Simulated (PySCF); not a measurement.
# CH₃Br₃Ti: NMR shieldings, spin-spin couplings, relativistic core levels

What do calculations give for the NMR shieldings, spin-spin couplings, relativistic core levels of CH₃Br₃Ti (`[CH3][Ti]([Br])([Br])[Br]`)?

Computed with PySCF 2.14.0 and routines of our own; the level stands in each step. Atoms count from 0.

## 1. The system as given

8 atoms, charge 0, multiplicity 1; geometry from: GFN2-xTB.

## 2. Relaxing the molecule at PBE0-D3(BJ)/def2-SVP

The job: settings as JSON, then the geometry in Å.

```
{"job": {"xc": "PBE0", "basis": "def2-SVP", "d3": "d3bj", "grid": 1, "maxiter": 30, "shake": 0.01, "kind": "geom"}, "charge": 0, "multiplicity": 1}
C      1.177060     0.033990    -0.096820
Ti    -0.884660    -0.048650     0.067920
Br    -1.863420     1.749930    -1.131350
Br    -1.431080     0.105940     2.350650
Br    -1.623500    -2.107750    -0.833720
H      1.640350    -0.761680     0.442240
H      1.482070    -0.004460    -1.156330
H      1.558320     1.013550     0.304940
```

Launch:

```
> OMP_NUM_THREADS=1 python heavy_run.py task.json out
```

This one command runs all jobs of the session in turn.

The program printed:

```text
step   0  E = -8609.82784179  max force = 0.033120
step   1  E = -8609.83301478  max force = 0.003114
step   2  E = -8609.83326312  max force = 0.002197
step   3  E = -8609.83323762  max force = 0.002693
step   4  E = -8609.83315697  max force = 0.001769
step   5  E = -8609.83320812  max force = 0.001522
step   6  E = -8609.83324269  max force = 0.001436
step   7  E = -8609.83325841  max force = 0.001358
step   8  E = -8609.83326762  max force = 0.001316
step   9  E = -8609.83326959  max force = 0.001283
step  10  E = -8609.83326996  max force = 0.001263
step  11  E = -8609.83327000  max force = 0.001253
step  12  E = -8609.83326998  max force = 0.001248
step  13  E = -8609.83326996  max force = 0.001246
step  14  E = -8609.83326994  max force = 0.001244
step  15  E = -8609.83326992  max force = 0.001242
step  16  E = -8609.83326990  max force = 0.001240
step  17  E = -8609.83326987  max force = 0.001239
step  18  E = -8609.83326985  max force = 0.001237
step  19  E = -8609.83326982  max force = 0.001235
step  20  E = -8609.83326979  max force = 0.001233
step  21  E = -8609.83326975  max force = 0.001232
step  22  E = -8609.83326971  max force = 0.001230
step  23  E = -8609.83326967  max force = 0.001228
step  24  E = -8609.83326963  max force = 0.001226
step  25  E = -8609.83326958  max force = 0.001224
step  26  E = -8609.83326954  max force = 0.001223
step  27  E = -8609.83326949  max force = 0.001221
step  28  E = -8609.83326943  max force = 0.001219
step  29  E = -8609.83326938  max force = 0.001217
step  30  E = -8609.83326932  max force = 0.001215
optimisation not converged
```

It took 5.3 min on 1 thread of AMD EPYC 9R45, shared host; peak memory 0.88 GiB.

Along the way: (the energy doesn't fall at every step)

```
step  energy from step 0 (eV)  largest force component (eV/Å)
   0                   0.0000                          1.7031
   1                  -0.1408                          0.1601
   2                  -0.1475                          0.1130
   3                  -0.1468                          0.1385
   4                  -0.1446                          0.0910
   5                  -0.1460                          0.0783
   6                  -0.1470                          0.0738
   7                  -0.1474                          0.0698
   8                  -0.1476                          0.0677
   9                  -0.1477                          0.0660
  10                  -0.1477                          0.0649
  11                  -0.1477                          0.0644
  12                  -0.1477                          0.0642
  13                  -0.1477                          0.0641
  14                  -0.1477                          0.0640
  15                  -0.1477                          0.0639
  16                  -0.1477                          0.0638
  17                  -0.1477                          0.0637
  18                  -0.1477                          0.0636
  19                  -0.1477                          0.0635
  20                  -0.1477                          0.0634
  21                  -0.1477                          0.0634
  22                  -0.1477                          0.0632
  23                  -0.1477                          0.0631
  24                  -0.1477                          0.0630
  25                  -0.1477                          0.0629
  26                  -0.1477                          0.0629
  27                  -0.1477                          0.0628
  28                  -0.1477                          0.0627
  29                  -0.1477                          0.0626
  30                  -0.1477                          0.0625
```

Distances of close pairs at the start and the end, largest changes first:

```
   bond  before (Å)  after (Å)  change (Å)
 C0–Ti1       2.070      2.010      -0.060
Ti1–Br2       2.373      2.319      -0.054
Ti1–Br4       2.366      2.321      -0.045
  C0–H5       1.067      1.103      +0.036
Ti1–Br3       2.352      2.320      -0.032
  C0–H7       1.125      1.102      -0.024
  C0–H6       1.103      1.102      -0.001
```

The final coordinates are the input of the step that follows.

The optimisation stopped before it met its thresholds, so this geometry is not quite a stationary point, and what follows inherits that.

```
                         at the end point                value
  point group (found at 0.08 Å tolerance)                  C3v
rotational constants (GHz, main isotopes)  0.727, 0.707, 0.425
                        dipole moment (D)                 1.57
```

## 3. NMR shieldings: PBE/pcJ-1 Br:dyall-v2z Ti:dyall-v2z, spin–orbit

The job: settings as JSON, then the geometry in Å.

```
{"job": {"kind": "hnmr", "xc": "PBE", "basis": {"default": "pcJ-1", "Br": "dyall-v2z", "Ti": "dyall-v2z"}, "rel": "so"}, "charge": 0, "multiplicity": 1}
C      1.091604     0.076859    -0.220988
Ti    -0.878595    -0.063919     0.150978
Br    -1.855089     1.706216    -0.985484
Br    -1.083301     0.148722     2.452563
Br    -1.491900    -2.165798    -0.619631
H      1.579759    -0.754900     0.313627
H      1.251464    -0.014292    -1.307925
H      1.441183     1.048013     0.164393
```

Level: PBE/pcJ-1 Br:dyall-v2z Ti:dyall-v2z GIAO NMR shielding, X2C with spin-orbit coupling, screened-nuclear two-electron part, Gaussian nuclei, gas phase.

The program printed:

```text
spin-free SCF
coarse grid: 42048 points
cycle   1  E = -8711.5347084853  dE =  7.011e-02  |g| = 7.453e-01  |ddm| = 2.880e+00
cycle   2  E = -8710.5630573905  dE =  9.717e-01  |g| = 2.341e+00  |ddm| = 1.363e+00
cycle   3  E = -8711.4360429606  dE = -8.730e-01  |g| = 8.645e-01  |ddm| = 1.384e+00
cycle   4  E = -8711.4385835681  dE = -2.541e-03  |g| = 9.656e-01  |ddm| = 1.234e+00
cycle   5  E = -8711.6040204975  dE = -1.654e-01  |g| = 3.290e-01  |ddm| = 4.488e-01
cycle   6  E = -8711.6255156652  dE = -2.150e-02  |g| = 9.075e-02  |ddm| = 2.026e-01
cycle   7  E = -8711.6265885065  dE = -1.073e-03  |g| = 3.376e-02  |ddm| = 3.269e-02
cycle   8  E = -8711.6268538751  dE = -2.654e-04  |g| = 4.735e-03  |ddm| = 2.499e-02
cycle   9  E = -8711.6268560275  dE = -2.152e-06  |g| = 3.582e-03  |ddm| = 6.356e-03
cycle  10  E = -8711.6268589951  dE = -2.968e-06  |g| = 5.805e-04  |ddm| = 3.085e-03
final grid: 79800 points
cycle  11  E = -8711.6274230015  dE =  1.946e-06  |g| = 3.972e-03  |ddm| = 3.053e-03
cycle  12  E = -8711.6273182992  dE =  1.047e-04  |g| = 2.248e-02  |ddm| = 1.529e-02
cycle  13  E = -8711.6274256711  dE = -1.074e-04  |g| = 6.282e-04  |ddm| = 1.347e-02
cycle  14  E = -8711.6274257339  dE = -6.287e-08  |g| = 2.960e-04  |ddm| = 4.906e-04
cycle  15  E = -8711.6274257508  dE = -1.685e-08  |g| = 6.229e-05  |ddm| = 2.953e-04
cycle  16  E = -8711.6274257518  dE = -1.013e-09  |g| = 7.922e-06  |ddm| = 6.204e-05
converged SCF energy = -8711.6274257518
two-component SCF
cycle   1  E = -8711.4235668743  dE = -8.711e+03  |FDS-SDF| = 3.815e+01
cycle   2  E = -8711.8657930111  dE = -4.422e-01  |FDS-SDF| = 1.423e-02
cycle   3  E = -8711.8656603385  dE =  1.327e-04  |FDS-SDF| = 2.538e-02
cycle   4  E = -8711.8656018833  dE =  5.846e-05  |FDS-SDF| = 3.067e-02
cycle   5  E = -8711.8657969616  dE = -1.951e-04  |FDS-SDF| = 2.412e-03
cycle   6  E = -8711.8657973650  dE = -4.034e-07  |FDS-SDF| = 6.307e-04
cycle   7  E = -8711.8657974657  dE = -1.007e-07  |FDS-SDF| = 1.389e-04
cycle   8  E = -8711.8657974697  dE = -3.944e-09  |FDS-SDF| = 1.948e-05
converged, E = -8711.8657974697

Field gradients (au) and densities at the nuclei (bohr^-3)
atom        Vxx        Vyy        Vzz        centre      nuclear mean
  0 C      0.0573     0.0586    -0.1159        126.089        126.087
  1 Ti     0.0969     0.1605    -0.2575       7973.468       7971.642
  2 Br    -0.5317    -0.6076     1.1393      40852.020      40792.087
  3 Br    -0.5428    -0.6315     1.1744      40852.022      40792.089
  4 Br    -0.5402    -0.6067     1.1469      40852.015      40792.083
  5 H     -0.1388    -0.1493     0.2881          0.463          0.463
  6 H     -0.1389    -0.1499     0.2888          0.463          0.463
  7 H     -0.1394    -0.1502     0.2897          0.464          0.464
without picture change
  2 Br                           1.1732                     66306.628
  3 Br                           1.2095                     66306.632
  4 Br                           1.1811                     66306.621

Core orbital energies (eV)
atom   shell        mean    spread
  1 Ti 1s        -4865.632   0.000
  1 Ti 2s         -537.089   0.000
  1 Ti 3s          -62.861   0.000
  1 Ti 2p1/2      -448.213   0.000
  1 Ti 2p3/2      -442.547   0.038
  1 Ti 3p1/2       -39.611   0.000
  1 Ti 3p3/2       -38.940   0.178
  2 Br 1s       -13301.106   0.000
  2 Br 2s        -1730.365   0.000
  2 Br 3s         -237.035   0.000
  2 Br 4s          -20.129   0.000
  2 Br 2p1/2     -1557.818   0.000
  2 Br 2p3/2     -1510.804   0.013
  2 Br 3p1/2      -177.130   0.000
  2 Br 3p3/2      -170.329   0.056
  2 Br 3d3/2       -66.518   0.064
  2 Br 3d5/2       -65.472   0.085
  3 Br 1s       -13301.102   0.000
  3 Br 2s        -1730.361   0.000
  3 Br 3s         -237.030   0.000
  3 Br 4s          -20.122   0.000
  3 Br 2p1/2     -1557.813   0.000
  3 Br 2p3/2     -1510.800   0.013
  3 Br 3p1/2      -177.125   0.000
  3 Br 3p3/2      -170.325   0.057
  3 Br 3d3/2       -66.513   0.065
  3 Br 3d5/2       -65.467   0.086
  4 Br 1s       -13301.101   0.000
  4 Br 2s        -1730.361   0.000
  4 Br 3s         -237.030   0.000
  4 Br 4s          -20.122   0.000
  4 Br 2p1/2     -1557.813   0.000
  4 Br 2p3/2     -1510.800   0.013
  4 Br 3p1/2      -177.125   0.000
  4 Br 3p3/2      -170.325   0.056
  4 Br 3d3/2       -66.513   0.063
  4 Br 3d5/2       -65.467   0.084

Shielding tensors (ppm)
atom      isotropic    diamagn.    paramagn.     s11        s22        s33       span
  0 C        86.65      246.06     -159.42      45.16      48.64     166.13     120.97
  1 Ti    -1525.21     1580.65    -3105.86   -1659.96   -1634.62   -1281.05     378.91
  2 Br     1277.84     2988.09    -1710.25     413.04     462.08    2958.39    2545.34
  3 Br     1273.60     2988.09    -1714.49     402.97     466.88    2950.96    2547.99
  4 Br     1280.98     2988.07    -1707.09     420.71     465.44    2956.79    2536.08
  5 H        29.04       28.45        0.59      22.81      31.03      33.29      10.48
  6 H        29.00       28.38        0.62      23.23      30.75      33.04       9.81
  7 H        28.99       28.42        0.57      23.03      30.84      33.10      10.06
```

Run time: 1.8 min. Hardware: 1 thread of AMD EPYC 9R45, shared host; peak memory 1.9 GiB.

In short:

```
                       quantity       value
energy from spin-orbit coupling  -0.2384 Eh
```

The fields below are evaluated on a grid from the run's orbitals.

Frontier orbitals at PBE/dyall-v2z+pcJ-1, with the share of their density that lies nearest to each atom:

```
orbital  energy (eV)                                 lies on
   HOMO        -7.20           Br2, Br3, Br4 about 33 % each
   LUMO        -3.81  Ti1 77 %; Br2, Br3, Br4 about 6 % each
```

ELF in a plane through or near 2 of the atoms.

Ten even steps from ' ' (0.00) to '@' (0.98):
```
                                                        
                                                        
                                                        
                                  ........              
                              ::--======--::..          
              ::--::        ..--==++++++++--::..        
          ..++@@@@@@%%--      ..--==++++++--::..        
          ::**@@@@@@@@##--..      ..::----::..          
          ::++@@@@@@@@##**--  ..====::    ..            
        ..::--**++::----%%**++%%==--%%**::              
        ....--**++....==%%**++##--==%%##::              
          ..--**######**++::  ..====::..::::::..        
            ::++****++--..  ..::--++**####**++--::      
              ::--::..    ..==**######**##%%**++--..    
                          --**##%%**====**%%##++--..    
                        ..--**##%%%%####%%%%**++::      
                          ::--++**########++==::..      
                            ..::--========::..          
                                                        
                                                        
```
The map spans 8.3 Å across and 9.5 Å up, centred on the molecule. Atoms in the plane (x, y in Å): C0 (-1.1, 0.0), Ti1 (0.9, 0.0).

log10 of the density (e/Å³) in the same plane.

Ten even steps from ' ' (-4.0) to '@' (1.7):
```
                                                        
                                                        
                            ......::::::::....          
                        ....::::----------::::....      
            ......::::::::::----==========------::..    
        ....::----------------======++++======--::::..  
      ..::----==++++++==========++++++++++====----::..  
    ..::----==++******++++====++++++++++++====----::....
    ..::--==++****####****++++****##**++++====----::....
  ..::::--==++**##%%%%####**##%%@@@@%%##**====----::....
  ..::::--==++**##%%%%####**##%%@@@@%%##**====----::....
    ..::--====++**********++++**####****++++====--::::..
    ..::::--==++++++++++++++++++**********++++==----::..
      ..::::--==============++++****####****++====--::..
          ....::::::----====++****########**++====--::..
              ......::::--====++**********++++==----::..
                    ..::::--====++++++++++====----::..  
                      ..::::----==========----::::..    
                          ....::::::::::::::::..        
                                ............            
```
The map spans 8.3 Å across and 9.5 Å up, centred on the molecule. Atoms in the plane (x, y in Å): C0 (-1.1, 0.0), Ti1 (0.9, 0.0).

On the surface of density 0.002 e/bohr³ the electrostatic potential runs from -0.14 V near Br3 to 1.07 V near H6.

## 4. Spin-spin couplings: PBE/pcJ-1 Br:dyall-v2z Ti:dyall-v2z, spin–orbit

Settings changed since step 3:

```diff
@@ -1,2 +1,2 @@
-{"job": {"kind": "hnmr", "xc": "PBE", "basis": {"default": "pcJ-1", "Br": "dyall-v2z", "Ti": "dyall-v2z"}, "rel": "so"}, "charge": 0, "multiplicity": 1}
+{"job": {"kind": "hj", "xc": "PBE", "basis": {"default": "pcJ-1", "Br": "dyall-v2z", "Ti": "dyall-v2z"}, "rel": "so", "atoms": [2]}, "charge": 0, "multiplicity": 1}
 C      1.091604     0.076859    -0.220988
```

Method: PBE/pcJ-1 Br:dyall-v2z Ti:dyall-v2z indirect spin-spin coupling, X2C with spin-orbit coupling, screened-nuclear two-electron part, Gaussian nuclei, gas phase.

The program printed:

```text
spin-free SCF
coarse grid: 42048 points
cycle   1  E = -8711.5347084853  dE =  7.011e-02  |g| = 7.453e-01  |ddm| = 2.880e+00
cycle   2  E = -8710.5630573905  dE =  9.717e-01  |g| = 2.341e+00  |ddm| = 1.363e+00
cycle   3  E = -8711.4360429606  dE = -8.730e-01  |g| = 8.645e-01  |ddm| = 1.384e+00
cycle   4  E = -8711.4385835681  dE = -2.541e-03  |g| = 9.656e-01  |ddm| = 1.234e+00
cycle   5  E = -8711.6040204975  dE = -1.654e-01  |g| = 3.290e-01  |ddm| = 4.488e-01
cycle   6  E = -8711.6255156652  dE = -2.150e-02  |g| = 9.075e-02  |ddm| = 2.026e-01
cycle   7  E = -8711.6265885065  dE = -1.073e-03  |g| = 3.376e-02  |ddm| = 3.269e-02
cycle   8  E = -8711.6268538751  dE = -2.654e-04  |g| = 4.735e-03  |ddm| = 2.499e-02
cycle   9  E = -8711.6268560275  dE = -2.152e-06  |g| = 3.582e-03  |ddm| = 6.356e-03
cycle  10  E = -8711.6268589951  dE = -2.968e-06  |g| = 5.805e-04  |ddm| = 3.085e-03
final grid: 79800 points
cycle  11  E = -8711.6274230015  dE =  1.946e-06  |g| = 3.972e-03  |ddm| = 3.053e-03
cycle  12  E = -8711.6273182992  dE =  1.047e-04  |g| = 2.248e-02  |ddm| = 1.529e-02
cycle  13  E = -8711.6274256711  dE = -1.074e-04  |g| = 6.282e-04  |ddm| = 1.347e-02
cycle  14  E = -8711.6274257339  dE = -6.287e-08  |g| = 2.960e-04  |ddm| = 4.906e-04
cycle  15  E = -8711.6274257508  dE = -1.685e-08  |g| = 6.229e-05  |ddm| = 2.953e-04
cycle  16  E = -8711.6274257518  dE = -1.013e-09  |g| = 7.922e-06  |ddm| = 6.204e-05
converged SCF energy = -8711.6274257518
two-component SCF
cycle   1  E = -8711.4235668743  dE = -8.711e+03  |FDS-SDF| = 3.815e+01
cycle   2  E = -8711.8657930111  dE = -4.422e-01  |FDS-SDF| = 1.423e-02
cycle   3  E = -8711.8656603385  dE =  1.327e-04  |FDS-SDF| = 2.538e-02
cycle   4  E = -8711.8656018833  dE =  5.846e-05  |FDS-SDF| = 3.067e-02
cycle   5  E = -8711.8657969616  dE = -1.951e-04  |FDS-SDF| = 2.412e-03
cycle   6  E = -8711.8657973650  dE = -4.034e-07  |FDS-SDF| = 6.307e-04
cycle   7  E = -8711.8657974657  dE = -1.007e-07  |FDS-SDF| = 1.389e-04
cycle   8  E = -8711.8657974697  dE = -3.944e-09  |FDS-SDF| = 1.948e-05
converged, E = -8711.8657974697

Indirect spin-spin couplings
  i        j     bonds      J/Hz   K/1e19 T2/J   anisotropy/Hz
  2  79Br   0  13C    2        8.41       11.08         7.5
  2  79Br   1  47Ti   1       35.84     -210.21      -225.3
  2  79Br   3  79Br   2       18.49       24.35       -42.8
  2  79Br   4  79Br   2       16.50       21.74       -49.4
  2  79Br   5   1H    3        2.42        0.80        10.0
  2  79Br   6   1H    3       -0.41       -0.13        -3.1
  2  79Br   7   1H    3       -0.40       -0.13        -3.1
```

It took 53 s on 1 thread of AMD EPYC 9R45, shared host; peak memory 1.6 GiB.

In short:

```
                       quantity       value
energy from spin-orbit coupling  -0.2384 Eh
```

[end of part 1 of 2]
